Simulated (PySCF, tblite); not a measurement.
**C5H10AsN: geometry, infrared bands and NMR shifts**

What infrared bands and NMR shifts should C5H10AsN (`CC[C@@H](C#N)[AsH]C`) show?

Computed with tblite 0.8.0 and PySCF 2.14.0, with density-fitted response routines of our own, on a single molecule in the gas phase. Atoms count from 0, in the outputs and in this text.

## (1) The starting structure

17 atoms, charge 0, multiplicity 1; geometry from: force field or distance geometry start.

Bonds of the start (Å): C0–C1 1.48, C1–C2 1.53, C2–C3 1.48, C3–N4 1.16, C2–As5 1.95, As5–C6 1.97, C0–H7 1.10, C0–H8 1.13, C0–H9 1.12, C1–H10 1.13, C1–H11 1.12, C2–H12 1.08, As5–H13 1.58, C6–H14 1.09, C6–H15 1.12, C6–H16 1.11.

## (2) Optimising the geometry with GFN2-xTB

The job: settings as JSON, then the geometry in Å.

```
{"job": {"kind": "relax", "xc": "GFN2-xTB", "basis": "xTB"}, "charge": 0, "multiplicity": 1}
C     -2.633600    -0.111800    -0.168800
C     -1.298600    -0.682000     0.121600
C     -0.135700     0.290400    -0.045400
C     -0.423800     1.409700     0.881200
N     -0.648000     2.275600     1.619300
As     1.458500    -0.673800     0.521900
C      3.098200    -0.096300    -0.395400
H     -3.055200    -0.516000    -1.101100
H     -3.312000    -0.422700     0.673500
H     -2.619300     1.006200    -0.164500
H     -1.222200    -1.087200     1.173800
H     -1.114900    -1.531100    -0.578200
H     -0.085800     0.642200    -1.069000
H      1.593700    -0.469400     2.078400
H      3.066000    -0.203000    -1.476300
H      3.919300    -0.755800    -0.011200
H      3.406400     0.937100    -0.121300
```

Run with:

```console
> OMP_NUM_THREADS=1 python probes_run.py task.json out
```

This one command runs all jobs of the session in turn.

Output:

```text
step      E/eV     max force
  0    -571.58778    2.908
  1    -571.90579    3.124
  2    -571.81501    7.328
  3    -572.10163    0.906
  4    -572.16582    0.817
  5    -572.24147    1.138
  6    -572.27293    0.764
  7    -572.30755    0.475
  8    -572.33377    0.618
  9    -572.35112    0.428
 10    -572.36328    0.278
 11    -572.37414    0.349
 12    -572.38527    0.394
 13    -572.39735    0.364
 14    -572.41094    0.324
 15    -572.42558    0.331
 16    -572.43765    0.396
 17    -572.44569    0.255
 18    -572.45215    0.191
 19    -572.45991    0.237
 20    -572.46956    0.302
 21    -572.48082    0.345
 22    -572.49300    0.324
 23    -572.50650    0.308
 24    -572.52030    0.305
 25    -572.53182    0.309
 26    -572.54077    0.229
 27    -572.54861    0.199
 28    -572.55615    0.197
 29    -572.56321    0.196
 30    -572.57008    0.206
 31    -572.57759    0.239
 32    -572.58645    0.214
 33    -572.59519    0.318
 34    -572.59703    0.870
 35    -572.60649    0.257
 36    -572.61066    0.222
 37    -572.61907    0.303
 38    -572.62401    0.322
 39    -572.63164    0.260
 40    -572.63892    0.271
 41    -572.64903    0.275
 42    -572.65588    0.232
 43    -572.66149    0.183
 44    -572.66720    0.200
 45    -572.67175    0.231
 46    -572.67508    0.121
 47    -572.67727    0.106
 48    -572.67892    0.095
 49    -572.68053    0.093
 50    -572.68238    0.086
 51    -572.68379    0.097
 52    -572.68539    0.096
 53    -572.68748    0.120
 54    -572.68979    0.123
 55    -572.69148    0.082
 56    -572.69261    0.093
 57    -572.69364    0.097
 58    -572.69486    0.114
 59    -572.69620    0.087
 60    -572.69715    0.054
 61    -572.69774    0.080
 62    -572.69831    0.096
 63    -572.69892    0.076
 64    -572.69943    0.047
 65    -572.69979    0.061
 66    -572.70010    0.087
 67    -572.70050    0.083
 68    -572.70110    0.056
 69    -572.70174    0.053
 70    -572.70219    0.056
 71    -572.70251    0.051
 72    -572.70280    0.040
 73    -572.70311    0.042
 74    -572.70344    0.065
 75    -572.70373    0.059
 76    -572.70398    0.033
 77    -572.70421    0.033
 78    -572.70446    0.057
 79    -572.70471    0.072
 80    -572.70492    0.061
 81    -572.70507    0.034
 82    -572.70521    0.031
 83    -572.70541    0.053
 84    -572.70569    0.070
 85    -572.70597    0.059
 86    -572.70620    0.043
 87    -572.70639    0.041
 88    -572.70661    0.044
 89    -572.70685    0.050
 90    -572.70706    0.036
 91    -572.70720    0.027
 92    -572.70734    0.048
 93    -572.70755    0.077
 94    -572.70789    0.094
 95    -572.70830    0.077
 96    -572.70868    0.063
 97    -572.70903    0.066
 98    -572.70947    0.068
 99    -572.71004    0.096
100    -572.71066    0.088
101    -572.71115    0.067
102    -572.71155    0.068
103    -572.71198    0.063
104    -572.71255    0.091
105    -572.71309    0.056
106    -572.71334    0.057
107    -572.71343    0.024
108    -572.71349    0.023
109    -572.71352    0.012
110    -572.71354    0.013
111    -572.71356    0.012
112    -572.71357    0.009
```

Step by step: (not every step is listed) (the energy doesn't fall at every step)

| step | energy from step 0 (eV) | largest force (eV/Å) |
| --- | --- | --- |
| 0 | 0.0000 | 2.9084 |
| 1 | -0.3180 | 3.1236 |
| 2 | -0.2272 | 7.3281 |
| 3 | -0.5139 | 0.9064 |
| 4 | -0.5780 | 0.8165 |
| 5 | -0.6537 | 1.1380 |
| 6 | -0.6852 | 0.7638 |
| 7 | -0.7198 | 0.4752 |
| 8 | -0.7460 | 0.6179 |
| 17 | -0.8579 | 0.2552 |
| 26 | -0.9530 | 0.2291 |
| 35 | -1.0187 | 0.2573 |
| 44 | -1.0794 | 0.2002 |
| 53 | -1.0997 | 0.1203 |
| 62 | -1.1105 | 0.0962 |
| 71 | -1.1147 | 0.0509 |
| 80 | -1.1171 | 0.0607 |
| 89 | -1.1191 | 0.0497 |
| 98 | -1.1217 | 0.0677 |
| 107 | -1.1257 | 0.0236 |
| 108 | -1.1257 | 0.0226 |
| 109 | -1.1257 | 0.0123 |
| 110 | -1.1258 | 0.0134 |
| 111 | -1.1258 | 0.0117 |
| 112 | -1.1258 | 0.0086 |

Distances of close pairs at the start and the end, largest changes first:

| bond | before (Å) | after (Å) | change (Å) |
| --- | --- | --- | --- |
| C2–As5 | 1.948 | 2.022 | +0.074 |
| As5–H13 | 1.576 | 1.505 | -0.070 |
| C2–C3 | 1.481 | 1.427 | -0.055 |
| C0–C1 | 1.480 | 1.524 | +0.044 |
| C0–H8 | 1.125 | 1.088 | -0.038 |
| C1–H10 | 1.130 | 1.095 | -0.035 |
| C6–H15 | 1.121 | 1.089 | -0.032 |
| C0–H9 | 1.118 | 1.088 | -0.030 |

The next job starts from the end point, and lists it.

## (3) Infrared spectrum with GFN2-xTB

The job: settings as JSON, then the geometry in Å.

```
{"job": {"kind": "ir", "xc": "GFN2-xTB", "basis": "xTB"}, "charge": 0, "multiplicity": 1}
C     -2.626937    -0.014857    -0.104062
C     -1.371963    -0.772647     0.313384
C     -0.094334    -0.058138    -0.141747
C      0.045489     1.220464     0.475831
N      0.205860     2.227160     0.999936
As     1.540892    -1.158502     0.307478
C      2.906498     0.168187    -0.197280
H     -2.675375     0.080290    -1.187644
H     -3.517872    -0.539717     0.233466
H     -2.629298     0.984074     0.328254
H     -1.352479    -0.881639     1.402710
H     -1.382907    -1.777903    -0.122944
H     -0.107328     0.076342    -1.231438
H      1.528381    -0.779679     1.764303
H      2.987723     0.215606    -1.284291
H      3.875356    -0.134841     0.198297
H      2.661298     1.157829     0.184222
```

Output:

```text
mode    cm-1     km/mol
  1      47.0      2.92
  2      84.7      0.82
  3     127.0      6.95
  4     128.6      0.38
  5     159.8      0.71
  6     188.3      3.48
  7     226.7      0.44
  8     253.3      1.68
  9     292.3      6.33
 10     437.3      0.67
 11     524.9      5.31
 12     575.7     50.72
 13     610.0     30.75
 14     667.0      4.45
 15     753.1     25.10
 16     809.4      4.16
 17     815.7     38.42
 18     896.0     65.15
 19     913.3      7.39
 20     994.6     13.69
 21    1045.7     21.16
 22    1093.9      2.84
 23    1101.4      3.59
 24    1143.4     19.93
 25    1229.1      3.68
 26    1282.9      8.90
 27    1311.1      1.95
 28    1324.9      2.40
 29    1417.9      3.19
 30    1448.5      2.01
 31    1456.8      2.81
 32    1476.4      0.10
 33    1500.4      4.88
 34    1501.8      2.19
 35    1917.9    676.18
 36    2377.2    256.04
 37    2876.7     31.30
 38    2925.3     45.65
 39    2947.7     30.19
 40    2972.6     33.41
 41    2991.5     20.14
 42    2997.3     11.96
 43    3024.4     40.63
 44    3033.0     28.71
 45    3037.6     26.45
```

The strongest bands and the atoms that carry them (share of the mass-weighted mode):

| cm⁻¹ | km/mol | atoms |
| --- | --- | --- |
| 576 | 50.7 | C6 64 %, As5 17 % |
| 816 | 38.4 | H15 34 %, H16 27 %, C6 13 % |
| 896 | 65.2 | H13 33 %, H14 28 %, H16 17 %, C6 16 % |
| 1918 | 676.2 | H13 99 % |
| 2377 | 256.0 | C3 60 %, N4 39 % |
| 2925 | 45.6 | H11 81 %, H10 10 % |
| 2973 | 33.4 | H14 91 % |
| 3024 | 40.6 | H7 86 % |

## (4) Shielding tensors: PBE0/pcSseg-1

The job, as its differences from that of step 3:

```diff
@@ -1,2 +1,2 @@
-{"job": {"kind": "ir", "xc": "GFN2-xTB", "basis": "xTB"}, "charge": 0, "multiplicity": 1}
+{"job": {"kind": "nmr", "xc": "PBE0", "basis": "pcSseg-1"}, "charge": 0, "multiplicity": 1}
 C     -2.626937    -0.014857    -0.104062
```

Level: GIAO PBE0/pcSseg-1 NMR shielding, non-relativistic, gas phase.

Output:

```text
coarse grid: 63072 points
cycle   1  E = -2486.2405107519  dE = -2.233e-01  |g| = 8.380e-01  |ddm| = 3.738e+00
cycle   2  E = -2486.1126307776  dE =  1.279e-01  |g| = 1.043e+00  |ddm| = 1.250e+00
cycle   3  E = -2486.2837949340  dE = -1.712e-01  |g| = 4.012e-01  |ddm| = 1.025e+00
cycle   4  E = -2486.3167495671  dE = -3.295e-02  |g| = 8.883e-02  |ddm| = 3.041e-01
cycle   5  E = -2486.3182468699  dE = -1.497e-03  |g| = 1.472e-02  |ddm| = 9.009e-02
cycle   6  E = -2486.3183082395  dE = -6.137e-05  |g| = 3.231e-03  |ddm| = 2.125e-02
cycle   7  E = -2486.3183106242  dE = -2.385e-06  |g| = 1.259e-03  |ddm| = 3.728e-03
final grid: 133832 points
cycle   8  E = -2486.3183456032  dE =  2.004e-07  |g| = 1.586e-03  |ddm| = 2.920e-03
cycle   9  E = -2486.3183449973  dE =  6.059e-07  |g| = 2.234e-03  |ddm| = 3.235e-03
cycle  10  E = -2486.3183461985  dE = -1.201e-06  |g| = 4.854e-04  |ddm| = 1.948e-03
cycle  11  E = -2486.3183462503  dE = -5.176e-08  |g| = 4.058e-05  |ddm| = 3.585e-04
cycle  12  E = -2486.3183462506  dE = -3.643e-10  |g| = 9.823e-06  |ddm| = 4.468e-05
converged SCF energy = -2486.3183462506

GIAO shielding tensors (ppm)
atom      isotropic    diamagn.    paramagn.     s11        s22        s33       span
  0 C      169.606     245.752     -76.146    155.492    165.607    187.720     32.228
  1 C      157.126     246.447     -89.321    144.320    154.179    172.880     28.560
  2 C      159.789     250.364     -90.575    142.138    158.424    178.806     36.668
  3 C       59.685     263.250    -203.565    -61.394    -52.887    293.336    354.731
  4 N      -32.980     341.719    -374.700   -199.717   -167.658    268.434    468.151
  5 As    1431.951    2874.907   -1442.956   1251.417   1386.283   1658.154    406.737
  6 C      180.222     248.173     -67.952    165.302    183.900    191.463     26.161
  7 H       30.773      29.079       1.694     26.530     28.726     37.062     10.533
  8 H       30.359      27.054       3.304     25.432     27.294     38.350     12.919
  9 H       29.980      29.151       0.829     25.074     29.695     35.171     10.096
 10 H       30.055      31.146      -1.091     24.562     31.057     34.546      9.984
 11 H       29.908      30.738      -0.829     23.594     30.800     35.331     11.736
 12 H       29.900      32.592      -2.692     26.316     28.639     34.746      8.430
 13 H       27.876      30.896      -3.019     21.858     24.416     37.355     15.497
 14 H       30.701      29.547       1.154     25.834     27.516     38.753     12.919
 15 H       30.610      27.664       2.946     25.093     26.898     39.841     14.748
 16 H       29.435      30.496      -1.060     23.490     28.800     36.016     12.526
```

It took 63 s on 1 thread of Arm Neoverse N1, shared host; peak memory 0.79 GiB.

Shifts follow as δ = σ(reference) − σ, with reference shieldings (ppm) from runs at the same level and on the same kind of geometry: 1H TMS 31.72, 13C TMS 186.9, 15N NH3 267.7, 75As AsH3 1989. The references are single molecules in the gas phase, so shifts against H2O, NH3, PH3, H3PO4 or CFCl3 are not on the usual liquid scales and can be off by tens of ppm. Shifts against hydride references such as AlH4− lie on their own scale. Atoms listed in one row are averaged.

| atoms | environment | σ (ppm) | δ (ppm) |
| --- | --- | --- | --- |
| C3 | nitrile carbon | 59.7 | 127.2 |
| C1 | sp3 CH2 | 157.1 | 29.8 |
| C2 | sp3 CH bonded to As, α to a nitrile | 159.8 | 27.1 |
| C0 | methyl carbon | 169.6 | 17.3 |
| C6 | methyl carbon bonded to As | 180.2 | 6.7 |
| H13 | hydrogen on an arsenic bonded to 2 C | 27.88 | 3.84 |
| H12 | hydrogen on an sp3 CH bonded to As, α to a nitrile | 29.90 | 1.82 |
| H11 | hydrogen on an sp3 CH2 | 29.91 | 1.81 |
| H10 | hydrogen on an sp3 CH2 | 30.06 | 1.66 |
| H14, H15, H16 | hydrogen on a methyl carbon bonded to As | 30.25 | 1.47 |
| H7, H8, H9 | hydrogen on a methyl carbon | 30.37 | 1.35 |
| N4 | nitrile nitrogen | -33.0 | 300.7 |
| As5 | arsenic bonded to 2 C, H | 1432 | 557 |

Charges from the same density, by scheme (e):

| atoms | Mulliken | IAO | Hirshfeld | ESP fit |
| --- | --- | --- | --- | --- |
| C0 | -0.26 | -0.42 | -0.12 | -0.35 |
| C1 | -0.20 | -0.24 | -0.06 | 0.10 |
| C2 | -0.47 | -0.31 | -0.05 | -0.12 |
| C3 | 0.15 | 0.13 | 0.08 | 0.28 |
| N4 | -0.26 | -0.27 | -0.24 | -0.45 |
| As5 | 0.13 | 0.39 | 0.20 | -0.22 |
| C6 | -0.43 | -0.61 | -0.17 | 0.00 |

Mayer bond orders: C0–C1 1.06, C1–C2 0.98, C2–C3 0.96, C3–N4 3.01, C2–As5 0.92, As5–C6 1.05.

## (5) Results

| quantity | value |
| --- | --- |
| strongest single infrared mode (GFN2-xTB) | 1918 cm⁻¹, 676 km/mol |
| zero-point energy (GFN2-xTB) | 84.3 kcal/mol |
| 13C shifts against TMS (PBE0/pcSseg-1) | 127.2, 29.8, 27.1, 17.3, 6.7 ppm |
| 1H shifts against TMS (PBE0/pcSseg-1, means over atoms taken as alike) | 3.84, 1.82, 1.81, 1.66, 1.47, 1.35 ppm |
| 15N shifts against NH3 (PBE0/pcSseg-1) | 300.7 ppm |
| 75As shifts against AsH3 (PBE0/pcSseg-1) | 557 ppm |

**Reading.** The optimisation took 112 steps and gained 1.126 eV; among the close pairs (by a distance rule), C2–As5 changed most, from 1.948 to 2.022 Å. All 45 modes are real, so the xTB geometry is a minimum. The strongest single mode, at 1918 cm⁻¹, moves mainly H13. GFN2-xTB is a fitted tight-binding method: band positions and strengths are rough. Its intensities can rank the bands wrongly. At PBE0/pcSseg-1: The largest span, 468 ppm, is at N4, where the paramagnetic term is -375 ppm. Spin-orbit coupling is left out, which matters for shieldings and couplings at and beside the heavy atoms.
